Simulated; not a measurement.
# PbF2 (Fluorocronite): a single-point run

The task is a single-point run on PbF2 (Fluorocronite). The structure is shown as the input types it.

Computed with an electronic-structure code (DFT, PBE, all-electron LAPW, scalar-relativistic, unless a step's input says otherwise).

## 1. The system as given

The structure is cubic, space group Fm-3m (No. 225). The conventional cell has a = 5.615 Å, b = 5.615 Å, c = 5.615 Å, α = 90.00°, β = 90.00°, γ = 90.00°. Pb (site symmetry m-3m) has 8 F at 2.43 Å as nearest neighbours. F (site symmetry -43m) has 4 Pb at 2.43 Å as nearest neighbours.

Structure file:

```
Pb F
1.0
     0.00000    2.80738    2.80738
     2.80738    0.00000    2.80738
     2.80738    2.80738    0.00000
Pb F
1 2
Direct
  0.00000 0.00000 0.00000
  0.25000 0.25000 0.25000
  0.75000 0.75000 0.75000
```

## 2. The run

Input file input.yaml:

```yaml
crystal:
  lattice:
    - [0.0, 2.8073809838, 2.8073809838]
    - [2.8073809838, 0.0, 2.8073809838]
    - [2.8073809838, 2.8073809838, 0.0]
  atoms:
    - { symbol: Pb, position: [0.0, 0.0, 0.0] }
    - { symbol: F, position: [0.25, 0.25, 0.25] }
    - { symbol: F, position: [0.75, 0.75, 0.75] }
kpoints:
  mp_grid: { grid: [8, 8, 8] }
  band_path:
    path:
      - [0.0, 0.0, 0.0]
      - [0.5, 0.0, 0.5]
      - [0.625, 0.25, 0.625]
      - [0.375, 0.375, 0.75]
      - [0.0, 0.0, 0.0]
      - [0.5, 0.5, 0.5]
      - [0.5, 0.25, 0.75]
      - [0.5, 0.0, 0.5]
    npoints: 6
scf:
  occupations: { method: fixed }
  max_iter: 75
hamiltonian:
  xc: pbe
  pseudopotentials: { kind: all_electron, lapw: { basis_error: 0.001 } }
output:
  forces: true
  stress: true
  eigenvalues: true
  populations: true
```

Run with:

```bash
> dft run input.yaml --threads 1 --pin off --max-ram 3072MiB --backend cpu --events-out ev --progress --plain --runs-dir out
```

Output, cut to the lines that bear on the results:

```text
Pb: projections on atomic orbitals take those of the free atom 1s2 2s2 2p6 3s2 3p6 3d10 4s2 4p6 4d10 4f14 5s2 5p6 5d10 6s2 6p2, of charge +0.00 (hamiltonian.pseudopotentials.projection_atoms)
F: projections on atomic orbitals take those of the free atom 1s2 2s2 2p5, of charge +0.00 (hamiltonian.pseudopotentials.projection_atoms)
LAPW: plane waves up to 8.794 Å⁻¹, error target 1.0e-3 eV per atom; small_component_spin mean_spin; F in spheres of 1.086 Å, 7 of its electrons in bands, Dirac shells []; Pb in spheres of 1.345 Å, 46 of its electrons in bands, Dirac shells []
[...]
Pseudopotentials: kind: all_electron
Pseudopotential: Pb, LAPW, valence charge 46, Koelling and Harmon's equation, gaussian nucleus
Pseudopotential: F, LAPW, valence charge 7, Koelling and Harmon's equation, gaussian nucleus
Functional definition: PBE
[...]
davidson cushion auto → on  (no smearing: the cushion is to keep the highest requested band from converging to the state above it; pin scf.eigensolver.cushion to override)
Crystal: 3 atoms, lattice volume = 44.252 Å³
Basis set: ecut = 294.63342209013274 eV, 531 PW (Γ), exchange–correlation at level 2
Bands: 36, of which v1, the nominal top of the filled ones, is band 30 counted from 1 (29 counted from 0)
Symmetry: 48 space group operations
Space group: Fm-3m (ITA 225), of the structure as read, at distance tolerance 3.5e-5 Å
k-points: 29 of 512
[...]
SCF iter   1: F=—  HF=-573506.870534 eV  |F-HF|=—  |Δ(HF+E_count)|=         —  Δρ=5.57e-2  dr2=1.72e0  ethr=2.86e-3  ⟨swp⟩=2.0  Hψ=6437  notcnv=0
[...]
SCF iter   8: F=-573505.200974 eV  HF=-573505.200974 eV  |F-HF|=5.79e-8  |Δ(HF+E_count)|=   2.54e-6  Δρ=1.08e-5  dr2=6.02e-8  ethr=7.29e-9  ⟨swp⟩=3.0  Hψ=3364  notcnv=0
[...]
NSCF: frozen V_eff on 43 k-points
SCF converged after 8 iterations
Free energy (F): -573505.200974 eV
[...]
E sigma→0 (E₀):  -573505.200974 eV
Fermi energy:    11.072462 eV
[...]
--- Forces (eV/Å), atoms counted from 1 ---
  atom   1  Pb     0.00000000    -0.00000000    -0.00000000
  atom   2  F      0.00000000     0.00000000     0.00000000
  atom   3  F      0.00000000    -0.00000000     0.00000000
[...]
--- Stress (GPa, compression-positive) ---
       21.344587       0.000000      -0.000000
        0.000000      21.344587       0.000000
       -0.000000       0.000000      21.344587
  P = ⅓ Tr σ = 21.3446 GPa (213.446 kbar)
--- Band table (eV; the first three rows and the last of 29) ---
[...]
--- Löwdin populations: 3 sites ---
  site symbol       q [e]
     0     Pb     80.9305
     1      F      9.4987
     2      F      9.4987
  spilling = 0.000720 (of n_electrons = 100.000000)
```

It took 13 s on 1 thread of Intel Xeon Platinum 8488C (Sapphire Rapids), shared host; peak memory 0.39 GiB.

## 3. Can this be trusted?

The program finished normally. It gives a pressure of 21 GPa, which is large; a structure far from rest gives such values too, whatever the setting.

Fixed occupations are right only where a gap separates filled from empty bands at every k-point. This system has one (4.31 eV on the mesh), so they are sound here.

The occupations need no remedy; a run with other occupations serves as a check.

## 4. A check with that setting changed

Other changes include scf.max_iter.

Changes to input.yaml since step 2:

```diff
@@ -23,4 +23,3 @@
 scf:
-  occupations: { method: fixed }
-  max_iter: 75
+  occupations: { method: fermi_dirac, width: 0.03 }
 hamiltonian:
```

Run with:

```bash
> dft run input.yaml --threads 1 --pin off --max-ram 3072MiB --backend cpu --events-out ev --progress --plain --runs-dir out
```

Excerpt of the output:

```text
[...]
Basis set: ecut = 294.63342209013274 eV, 531 PW (Γ), exchange–correlation at level 2
[...]
k-points: 29 of 512
[...]
SCF iter   1: F=—  HF=-573506.870534 eV  |F-HF|=—  |Δ(HF+E_count)|=         —  Δρ=5.57e-2  dr2=1.72e0  ethr=2.86e-3  ⟨swp⟩=2.0  Hψ=6437  notcnv=0
preconditioner: auto → none  [insulator: Δε(μ)=5.124 eV  Ē_g=21.354 eV  σ=0.030 eV  W_gap=1.00  n_scr=14 (ndim 8)  ℏωp=29.5 eV  f_vac=0.164  D(μ)=0.00/eV (n_scr^D=0)  ε∞_Penn≈2.9]
[...]
SCF iter   2: F=—  HF=-573505.589349 eV  |F-HF|=—  |Δ(HF+E_count)|=    1.28e0  Δρ=9.82e-3  dr2=4.01e-2  ethr=6.69e-5  ⟨swp⟩=2.0  Hψ=5364  notcnv=0
[...]
SCF iter   7: F=—  HF=-573505.200972 eV  |F-HF|=—  |Δ(HF+E_count)|=   3.65e-5  Δρ=8.85e-5  dr2=4.38e-6  ethr=1.12e-7  ⟨swp⟩=2.0  Hψ=3016  notcnv=0
SCF iter   8: F=-573505.200974 eV  HF=-573505.200974 eV  |F-HF|=5.79e-8  |Δ(HF+E_count)|=   2.54e-6  Δρ=1.08e-5  dr2=6.04e-8  ethr=7.30e-9  ⟨swp⟩=2.0  Hψ=3017  notcnv=0
[...]
SCF converged after 8 iterations
Free energy (F): -573505.200974 eV
[...]
E sigma→0 (E₀):  -573505.200974 eV
Fermi energy:    13.250766 eV
[...]
  P = ⅓ Tr σ = 21.3446 GPa (213.446 kbar)
[...]
```

Run time: 14 s. Hardware: 1 thread of Intel Xeon Platinum 8488C (Sapphire Rapids), shared host; peak memory 0.39 GiB.

```csv
run,ending,energy change,pressure (GPa),gap (eV),force (eV/Å),cycles,time
first try,converged,0.0 meV/atom (σ→0),21.3,4.31,0.00,8,13 s
second try,converged,0,21.3,4.31,0.00,8,14 s
```

## 5. Summary of results

| quantity | value |
| --- | --- |
| first try | converged, 8 SCF cycles |
| setting under test | occupations.method fixed, width left out |
| second try | converged, 8 SCF cycles |
| total energy | -573505.2010 eV |
| pressure | 21.34 GPa |
| gap on the mesh | 4.31 eV |
| largest force | 0.000 eV/Å |

**Reading.** Both runs end at the same energy: the doubtful setting did not spoil the result here. The structure is not at rest: the sound run finds 21 GPa, so these are no properties of the relaxed crystal.  The gap of the reference lacks spin-orbit coupling, though the cell holds Pb.

The gaps are Kohn-Sham values of a semilocal functional, not quasiparticle or optical gaps. Such gaps usually fall short of the measured ones; spin-orbit coupling, left out here, narrows gaps with Pb, so the two errors partly cancel.
